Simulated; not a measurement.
# VRu: the cost of one run

Program: an electronic-structure code. Level of theory: DFT PBE, scalar-relativistic, plane waves, PAW. These are calculated values, not measurements.

4 further runs of the same task are left out: 1 that didn't finish, 3 set aside as unsound or not needed.

**1. Starting point**

Symmetry: Pm-3m, No. 221, cubic system. The conventional cell has a = 3.008 Å, b = 3.008 Å, c = 3.008 Å, α = 90.00°, β = 90.00°, γ = 90.00°. V (site symmetry m-3m) is surrounded by 8 Ru at 2.60 Å. Ru (site symmetry m-3m) has 8 V at 2.60 Å as nearest neighbours.

Coordinates:

```
CELL_PARAMETERS angstrom
3.00797 0.00000 0.00000
0.00000 3.00797 0.00000
0.00000 0.00000 3.00797
ATOMIC_POSITIONS crystal
V 0.50000 0.50000 0.50000
Ru 0.00000 0.00000 0.00000
```

This cell was relaxed beforehand with the same method: volume 13.61 Å³/atom, gap on the mesh none (metal), site moments up to 0.6 μB.

**2. Zero of the scan**

Contents of input.yaml:

```yaml
crystal:
  lattice:
    - [3.0079740878, 0.0, 0.0]
    - [0.0, 3.0079740878, 0.0]
    - [0.0, 0.0, 3.0079740878]
  atoms:
    - { symbol: V, position: [0.5, 0.5, 0.5], spin: 0.64 }
    - { symbol: Ru, position: [0.0, 0.0, 0.0] }
basis:
  ecutwfc: 420
kpoints:
  mp_grid: { grid: [20, 20, 20] }
hamiltonian:
  xc: pbe
scf:
  occupations: { method: gaussian, width: 0.15 }
output:
  forces: true
  stress: true
  eigenvalues: true
  populations: true
magnetization:
  spin_polarized: true
```

On the command line:

```bash
$ dft run input.yaml --threads 1 --pin off --max-ram 2560MiB --backend cpu --events-out ev --progress --plain --runs-dir out
```

What time and memory should one allow on 1 thread of Arm Neoverse V1, shared host?

About 30 s, with a peak of 0.51 GiB.
